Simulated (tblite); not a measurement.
**C2H4ClNOSi (SMILES C[SiH](Cl)N=C=O) at GFN1-xTB**

Aim: the vertical singlet–triplet gap of C2H4ClNOSi at GFN1-xTB, from 2 runs. 

The calculation is run with tblite 0.8.0.

37 further runs of the same task are left out: 37 set aside as unsound or not needed.

### 1 The structure to begin with

C2H4ClNOSi has 10 atoms, charge 0, and is taken as a singlet. As SMILES, `C[SiH](Cl)N=C=O`. Geometry: relaxed at PBE0-D4/def2-TZVP. This is one conformer, not always the lowest.

Bond lengths: C1–Si2 1.845 Å, Si2–Cl3 2.055 Å, Si2–N4 1.707 Å, N4–C5 1.196 Å, C5–O6 1.162 Å, C1–H7 1.092 Å, C1–H8 1.093 Å, C1–H9 1.092 Å, Si2–H10 1.478 Å. Some angles: C1–Si2–Cl3 109.8°, C1–Si2–N4 109.6°, Cl3–Si2–N4 109.0°, Si2–N4–C5 155.4°, N4–C5–O6 177.4°, C1–Si2–H10 113.1°, Cl3–Si2–H10 107.2°, N4–Si2–H10 108.0°, Si2–C1–H7 110.6°, Si2–C1–H8 110.1°.

### 2 Energy and gradient at GFN1-xTB

Contents of script.py:

```python
"""GFN1-xTB energy and gradient"""
import json
import numpy as np
from tblite.interface import Calculator

symbols = ["C", "Si", "Cl", "N", "C", "O", "H", "H", "H", "H"]
numbers = np.array([6, 14, 17, 7, 6, 8, 1, 1, 1, 1])
positions = np.array([
    [0.096200, -1.622600, -0.048100],
    [0.688700, 0.125000, -0.063600],
    [1.227500, 0.660700, -1.972500],
    [-0.561600, 1.157100, 0.470700],
    [-1.236300, 2.145100, 0.458600],
    [-1.919600, 3.084900, 0.486100],
    [-0.761800, -1.742400, -0.712700],
    [-0.204400, -1.908500, 0.963100],
    [0.888600, -2.296900, -0.379700],
    [1.866000, 0.346500, 0.801400],
]) / 0.529177210903

xtb = Calculator("GFN1-xTB", numbers, positions, charge=0, uhf=0)
xtb.set("verbosity", 0)
xtb.set("accuracy", 0.1)
xtb.add("spin-polarization", 1.0)
result = xtb.singlepoint()

print(f"Total energy: {result.get('energy') * 627.5095:.8f} kcal/mol")
eps = np.atleast_2d(result.get("orbital-energies")) * 27.211386
occ = np.atleast_2d(result.get("orbital-occupations"))
filled = occ.sum(axis=0) if eps.shape[0] == 1 else occ[0]
homo = np.nonzero(filled > 0.5)[0].max()
print("  MO   occupation   energy/eV")
for i in range(max(0, homo - 4), min(eps.shape[1], homo + 5)):
    print(f"{i + 1:4d} {filled[i]:10.4f} {eps[0, i]:12.4f}")
mu = result.get("dipole") * 2.541746
print(f"Dipole moment: {np.linalg.norm(mu):.4f} D, components " + " ".join(f"{c:.4f}" for c in mu))
q = result.get("charges")
g = result.get("gradient")
print("atom     charge      dE/dx        dE/dy        dE/dz   (Eh/bohr)")
for i, s in enumerate(symbols):
    print(f"{s:<2}{i + 1:<3} {q[i]:9.4f} {g[i, 0]:12.7f} {g[i, 1]:12.7f} {g[i, 2]:12.7f}")
print(f"gradient norm {np.linalg.norm(g):.6f} Eh/bohr")
out = {k: np.asarray(result.get(k)).tolist() for k in ("energy", "gradient", "charges", "dipole", "orbital-energies", "orbital-occupations")}
out.update(symbols=symbols, positions=(positions * 0.529177210903).tolist())
json.dump(out, open("results.json", "w"))
```

On the command line:

```
python script.py
```

Output:

```text
Total energy: -12872.00933341 kcal/mol
  MO   occupation   energy/eV
  13     1.0000     -13.4497
  14     1.0000     -13.1777
  15     1.0000     -12.9989
  16     1.0000     -12.7832
  17     1.0000     -12.1819
  18     0.0000      -6.3974
  19     0.0000      -6.3182
  20     0.0000      -4.2958
  21     0.0000      -4.1250
Dipole moment: 3.3297 D, components 0.8650 -3.1007 0.8510
atom     charge      dE/dx        dE/dy        dE/dz   (Eh/bohr)
C 1     -0.1812    0.0020917    0.0051791   -0.0034747
Si2      0.3806   -0.0294415   -0.0175863    0.0152436
Cl3     -0.1103    0.0036438    0.0030191   -0.0136381
N 4     -0.3464    0.0084447   -0.0132928   -0.0005108
C 5      0.5674    0.0017825    0.0000321   -0.0025551
O 6     -0.4202   -0.0027191    0.0046353   -0.0003448
H 7      0.0580    0.0020507    0.0057242    0.0000182
H 8      0.0548    0.0019923    0.0064147    0.0011460
H 9      0.0517    0.0025353    0.0053568   -0.0003028
H 10    -0.0544    0.0096195    0.0005178    0.0044185
gradient norm 0.046669 Eh/bohr
```

It took 0.29 s on 1 thread of Intel Xeon at 2.70GHz, shared host.

### 3 The triplet at the same level

Contents of job.py:

```python
# GFN1-xTB energy and gradient
import json
import numpy as np
from tblite.interface import Calculator

symbols = ["C", "Si", "Cl", "N", "C", "O", "H", "H", "H", "H"]
numbers = np.array([6, 14, 17, 7, 6, 8, 1, 1, 1, 1])
positions = np.array([  # bohr
    [0.181792, -3.066270, -0.090896],
    [1.301454, 0.236216, -0.120187],
    [2.319639, 1.248542, -3.727485],
    [-1.061270, 2.186602, 0.889494],
    [-2.336268, 4.053652, 0.866628],
    [-3.627518, 5.829616, 0.918596],
    [-1.439593, -3.292659, -1.346808],
    [-0.386260, -3.606542, 1.819995],
    [1.679211, -4.340512, -0.717529],
    [3.526229, 0.654790, 1.514427],
])

calc = Calculator("GFN1-xTB", numbers, positions, charge=0, uhf=2)
calc.set("accuracy", 0.1)
calc.add("spin-polarization", 1.0)
sp = calc.singlepoint()

print(f"E(total): {sp.get('energy'):.8f} Eh")
eps = np.atleast_2d(sp.get("orbital-energies")) * 27.211386
occ = np.atleast_2d(sp.get("orbital-occupations"))
filled = occ.sum(axis=0) if eps.shape[0] == 1 else occ[0]
homo = np.nonzero(filled > 0.5)[0].max()
print("  MO   occupation   energy/eV")
for i in range(max(0, homo - 4), min(eps.shape[1], homo + 5)):
    print(f"{i + 1:4d} {filled[i]:10.4f} {eps[0, i]:12.4f}")
mu = sp.get("dipole") * 2.541746
print(f"Dipole moment: {np.linalg.norm(mu):.4f} D, components " + " ".join(f"{c:.4f}" for c in mu))
q = sp.get("charges")
g = sp.get("gradient")
print("atom     charge      dE/dx        dE/dy        dE/dz   (Eh/bohr)")
for i, s in enumerate(symbols):
    print(f"{s:<2}{i + 1:<3} {q[i]:9.4f} {g[i, 0]:12.7f} {g[i, 1]:12.7f} {g[i, 2]:12.7f}")
print(f"gradient norm {np.linalg.norm(g):.6f} Eh/bohr")
out = {k: np.asarray(sp.get(k)).tolist() for k in ("energy", "gradient", "charges", "dipole", "orbital-energies", "orbital-occupations")}
out.update(symbols=symbols, positions=(positions * 0.529177210903).tolist())
json.dump(out, open("results.json", "w"))
```

On the command line:

```
python job.py
```

Output:

```text
------------------------------------------------------------
  cycle        total energy    energy error   density error
------------------------------------------------------------
      1     -20.05729380615  -2.0279399E+01   4.7840338E-01
      2     -20.15339936527  -9.6105559E-02   2.7362846E-01
      3     -20.09009146187   6.3307903E-02   2.1606646E-01
      4     -20.27455078803  -1.8445933E-01   6.5340713E-02
      5     -20.28315769586  -8.6069078E-03   2.3400014E-02
      6     -20.28280212123   3.5557463E-04   1.6817127E-02
      7     -20.28309275426  -2.9063303E-04   1.3515719E-02
      8     -20.28412353375  -1.0307795E-03   4.2501912E-03
      9     -20.28413168136  -8.1476128E-06   1.8823742E-03
     10     -20.28413117116   5.1019712E-07   1.3084190E-03
     11     -20.28413921847  -8.0473027E-06   6.2245565E-04
     12     -20.28414051907  -1.3006070E-06   1.7454610E-04
     13     -20.28414050500   1.4075166E-08   1.3155314E-04
     14     -20.28414057323  -6.8227521E-08   6.1597395E-05
     15     -20.28414059374  -2.0512779E-08   1.0282135E-05
     16     -20.28414059411  -3.7255887E-10   5.4117875E-06
     17     -20.28414059424  -1.2478907E-10   2.0001499E-06
     18     -20.28414059425  -1.4978241E-11   4.4763169E-07
------------------------------------------------------------

 total:                                   0.033 sec
E(total): -20.28414059 Eh
  MO   occupation   energy/eV
  14     1.0000     -13.3112
  15     1.0000     -13.1342
  16     1.0000     -12.7752
  17     1.0000     -12.6296
  18     0.8854      -5.8357
  19     0.1146      -5.7299
  20     0.0000      -4.5491
  21     0.0000      -4.3929
  22     0.0000      -3.8202
Dipole moment: 6.4637 D, components 2.7896 -5.7636 0.8821
atom     charge      dE/dx        dE/dy        dE/dz   (Eh/bohr)
C 1     -0.1120    0.0092592    0.0249346   -0.0063704
Si2      0.3169   -0.0044919   -0.0404050    0.0016223
Cl3     -0.1051   -0.0073853    0.0032241    0.0036492
N 4     -0.2794   -0.0887716    0.1149654   -0.0012100
C 5      0.4312    0.0211929   -0.0284055    0.0030205
O 6     -0.4371    0.0591464   -0.0818372   -0.0058340
H 7      0.0626   -0.0000479    0.0023423    0.0000818
H 8      0.0559    0.0010096    0.0036207    0.0011136
H 9      0.0590    0.0001594    0.0006081    0.0001732
H 10     0.0080    0.0099292    0.0009524    0.0037537
gradient norm 0.187644 Eh/bohr
```

Wall time 0.31 s (1 thread of Intel Xeon at 2.70GHz, shared host).

### 4 What came out

Level: GFN1-xTB.

| quantity | value |
| --- | --- |
| singlet: total energy | -20.51285 Eh |
| singlet: dipole moment | 3.33 D |
| singlet: HOMO energy | -12.18 eV |
| singlet: LUMO energy | -6.40 eV |
| singlet: HOMO–LUMO gap | 5.78 eV |
| singlet: largest force on an atom | 1.930 eV/Å |
| triplet: total energy | -20.28414 Eh |
| triplet: dipole moment | 6.46 D |
| triplet: HOMO energy (as the program lists it) | -5.84 eV |
| triplet: LUMO energy (as the program lists it) | -5.73 eV |
| triplet: largest force on an atom | 7.469 eV/Å |
| vertical energy of the triplet above the singlet | 6.224 eV |

What this shows: At this shape the triplet lies 6.22 eV (600 kJ/mol) above the singlet. The largest force (singlet) is 1.93 eV/Å: the shape isn't a stationary point for this species at this level. Mulliken charges (singlet) run from -0.42 on O6 to +0.57 on C5.
